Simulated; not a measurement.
**La started on a Hf site and an O vacancy in baddeleyite HfO2, 95 atoms, charge −1**

Wanted: geometry, formation energy and gap levels of the defect, compared across PBEsol and HSE06.

Program: an electronic-structure code, PAW, plane waves. These are calculated values, not measurements.

### 1 The system as built

95 atoms (31 Hf, 1 La, 63 O); a = 10.192 Å, b = 10.353 Å, c = 10.541 Å, α = 90.00°, β = 99.61°, γ = 90.00°. All atoms were shaken off their sites by about 0.02 Å along each axis. Defect site 1: (0.639, 0.521, 0.604). Defect site 2: (0.536, 0.669, 0.670).

Steps to follow: (2) PBEsol relaxation at the single k point (¼, ¼, ¼), on 1 × NVIDIA GB200 with 8 threads of Arm Neoverse-V2; (3) HSE06 single point at the single k point (¼, ¼, ¼), on 1 × NVIDIA GB200 with 8 threads of Arm Neoverse-V2.

### 2 Relaxation of the positions (PBEsol)

Contents of in.yaml:

```yaml
crystal:
  lattice:
    - [10.192033, 0.000000, -0.028122]
    - [0.000000, 10.353053, 0.000000]
    - [-1.730651, 0.000000, 10.398275]
  atoms:
    - { symbol: Hf, position: [0.139491, 0.019369, 0.104811] }
    - { symbol: Hf, position: [0.139389, 0.019571, 0.605286] }
    - { symbol: Hf, position: [0.138279, 0.520947, 0.098607] }
    - { symbol: Hf, position: [0.139526, 0.520928, 0.606790] }
    - { symbol: Hf, position: [0.637694, 0.023469, 0.104113] }
    - { symbol: Hf, position: [0.639481, 0.020398, 0.605307] }
    - { symbol: Hf, position: [0.639927, 0.523664, 0.105899] }
    - { symbol: Hf, position: [0.361550, 0.272142, 0.144431] }
    - { symbol: Hf, position: [0.362598, 0.267450, 0.647833] }
    - { symbol: Hf, position: [0.362340, 0.769201, 0.144263] }
    - { symbol: Hf, position: [0.365087, 0.769421, 0.648551] }
    - { symbol: Hf, position: [0.862899, 0.272471, 0.142646] }
    - { symbol: Hf, position: [0.861841, 0.272456, 0.645916] }
    - { symbol: Hf, position: [0.860219, 0.771696, 0.146649] }
    - { symbol: Hf, position: [0.860734, 0.773905, 0.645632] }
    - { symbol: Hf, position: [0.360433, 0.476621, 0.397868] }
    - { symbol: Hf, position: [0.360944, 0.477783, 0.898332] }
    - { symbol: Hf, position: [0.360205, 0.978035, 0.395497] }
    - { symbol: Hf, position: [0.360151, 0.978745, 0.897317] }
    - { symbol: Hf, position: [0.862508, 0.479208, 0.396558] }
    - { symbol: Hf, position: [0.861087, 0.480549, 0.891547] }
    - { symbol: Hf, position: [0.861028, 0.977630, 0.397824] }
    - { symbol: Hf, position: [0.860546, 0.981585, 0.895084] }
    - { symbol: Hf, position: [0.138073, 0.227972, 0.352250] }
    - { symbol: Hf, position: [0.140040, 0.228962, 0.853824] }
    - { symbol: Hf, position: [0.140461, 0.728207, 0.354920] }
    - { symbol: Hf, position: [0.137171, 0.728108, 0.851579] }
    - { symbol: Hf, position: [0.637566, 0.226360, 0.357535] }
    - { symbol: Hf, position: [0.640195, 0.230808, 0.854917] }
    - { symbol: Hf, position: [0.634962, 0.728055, 0.352275] }
    - { symbol: Hf, position: [0.640788, 0.728805, 0.854002] }
    - { symbol: La, position: [0.635313, 0.519643, 0.602789] }
    - { symbol: O, position: [0.038607, 0.166155, 0.167582] }
    - { symbol: O, position: [0.033902, 0.169060, 0.672827] }
    - { symbol: O, position: [0.036091, 0.669155, 0.171383] }
    - { symbol: O, position: [0.038935, 0.669296, 0.672488] }
    - { symbol: O, position: [0.537900, 0.165187, 0.169340] }
    - { symbol: O, position: [0.537805, 0.168847, 0.672230] }
    - { symbol: O, position: [0.535689, 0.667204, 0.167941] }
    - { symbol: O, position: [0.463695, 0.419436, 0.081884] }
    - { symbol: O, position: [0.466898, 0.419502, 0.581456] }
    - { symbol: O, position: [0.468010, 0.918929, 0.082038] }
    - { symbol: O, position: [0.462086, 0.918557, 0.579541] }
    - { symbol: O, position: [0.961681, 0.415349, 0.077870] }
    - { symbol: O, position: [0.962478, 0.420895, 0.577418] }
    - { symbol: O, position: [0.967197, 0.916706, 0.081128] }
    - { symbol: O, position: [0.962397, 0.918630, 0.580384] }
    - { symbol: O, position: [0.461660, 0.331992, 0.334232] }
    - { symbol: O, position: [0.463001, 0.333063, 0.829790] }
    - { symbol: O, position: [0.463209, 0.833020, 0.328981] }
    - { symbol: O, position: [0.461844, 0.834828, 0.827483] }
    - { symbol: O, position: [0.964423, 0.332881, 0.327309] }
    - { symbol: O, position: [0.961370, 0.333584, 0.832074] }
    - { symbol: O, position: [0.964323, 0.830466, 0.331078] }
    - { symbol: O, position: [0.961271, 0.832901, 0.825402] }
    - { symbol: O, position: [0.035962, 0.079590, 0.420557] }
    - { symbol: O, position: [0.036235, 0.082622, 0.922719] }
    - { symbol: O, position: [0.038370, 0.579312, 0.419701] }
    - { symbol: O, position: [0.034845, 0.581490, 0.919067] }
    - { symbol: O, position: [0.534953, 0.080178, 0.417293] }
    - { symbol: O, position: [0.534267, 0.081605, 0.917017] }
    - { symbol: O, position: [0.537223, 0.581183, 0.419375] }
    - { symbol: O, position: [0.533880, 0.579429, 0.920167] }
    - { symbol: O, position: [0.222996, 0.376724, 0.242323] }
    - { symbol: O, position: [0.228972, 0.380734, 0.742318] }
    - { symbol: O, position: [0.223653, 0.877784, 0.235858] }
    - { symbol: O, position: [0.218790, 0.879201, 0.736701] }
    - { symbol: O, position: [0.725807, 0.379728, 0.242802] }
    - { symbol: O, position: [0.722128, 0.382665, 0.741296] }
    - { symbol: O, position: [0.725847, 0.876813, 0.236816] }
    - { symbol: O, position: [0.726711, 0.878353, 0.741389] }
    - { symbol: O, position: [0.277622, 0.129925, 0.011305] }
    - { symbol: O, position: [0.275887, 0.127290, 0.512555] }
    - { symbol: O, position: [0.274066, 0.628102, 0.006390] }
    - { symbol: O, position: [0.279834, 0.627114, 0.512356] }
    - { symbol: O, position: [0.774945, 0.127311, 0.011206] }
    - { symbol: O, position: [0.776057, 0.129967, 0.511754] }
    - { symbol: O, position: [0.776682, 0.627975, 0.011047] }
    - { symbol: O, position: [0.776985, 0.628541, 0.510018] }
    - { symbol: O, position: [0.274923, 0.117313, 0.261212] }
    - { symbol: O, position: [0.277474, 0.121480, 0.759774] }
    - { symbol: O, position: [0.275753, 0.618706, 0.259698] }
    - { symbol: O, position: [0.276329, 0.623214, 0.763277] }
    - { symbol: O, position: [0.780138, 0.121051, 0.258982] }
    - { symbol: O, position: [0.776280, 0.121046, 0.758322] }
    - { symbol: O, position: [0.776155, 0.620786, 0.261701] }
    - { symbol: O, position: [0.774810, 0.619422, 0.759885] }
    - { symbol: O, position: [0.226653, 0.373315, 0.491482] }
    - { symbol: O, position: [0.226066, 0.370019, 0.989767] }
    - { symbol: O, position: [0.220544, 0.873474, 0.490111] }
    - { symbol: O, position: [0.223973, 0.871168, 0.992073] }
    - { symbol: O, position: [0.725255, 0.367500, 0.490053] }
    - { symbol: O, position: [0.724187, 0.372743, 0.989795] }
    - { symbol: O, position: [0.725404, 0.871339, 0.490580] }
    - { symbol: O, position: [0.726446, 0.870213, 0.992590] }
  symmetry: { detect: false }
kpoints:
  mp_grid: { grid: [1, 1, 1], shift: [0.25, 0.25, 0.25] }
hamiltonian:
  xc: pbesol
total_charge: -1
scf:
  occupations: { method: fermi_dirac, width: 0.01 }
relax:
  f_tol: 0.03
  max_steps: 80
  escape_saddle: false
  adjacent_minimum: "off"
output:
  forces: true
  eigenvalues: true
  populations: true
  charged_corrections: { epsilon: 18 }
```

Run with:

```console
$ dft run in.yaml --threads 8 --pin off --max-ram 118750MiB --runs-dir r --events-out ev --progress --plain --backend cuda --devices 0, --max-vram 170GiB
```

After this run come: Single point with HSE06.

What does the calculation give? Wanted: for each run, formation energy; host gap; top filled to lowest empty.

As calculated:

| level | time | formation energy (eV) | host gap (eV) | top filled to lowest empty (eV) |
| --- | --- | --- | --- | --- |
| PBEsol, relaxation | 9.4 s (GPU) | 10.20 | 3.96 | 0.96 |
| HSE06 | 52 s (GPU) | 11.60 | 5.68 | 1.92 |

```
     quantity                             value
   relaxation  8 recorded steps, 3.36 eV gained
largest shift                      0.30 Å (O41)
```

**Reading.** Relaxation gains 3.36 eV, with shifts up to 0.30 Å (O41). The formation energy at E_F = VBM goes from 10.20 eV (PBEsol) to 11.60 eV (HSE06), as the host gap goes from 3.96 to 5.68 eV. The reservoirs are the elements' reference phases; where the defect changes the composition, the value depends on that choice. HSE06 puts 1 localised level over 0.1 eV inside the gap, at 4.00 (filled) eV, the tightest of them shared by about 6 atoms. The host's edges were read at Γ, so band-like levels at this k point need not coincide with them. One k point and a cell of this size can leave errors of several tenths of an eV. The dielectric constant of 18 in the correction is an assumed value.
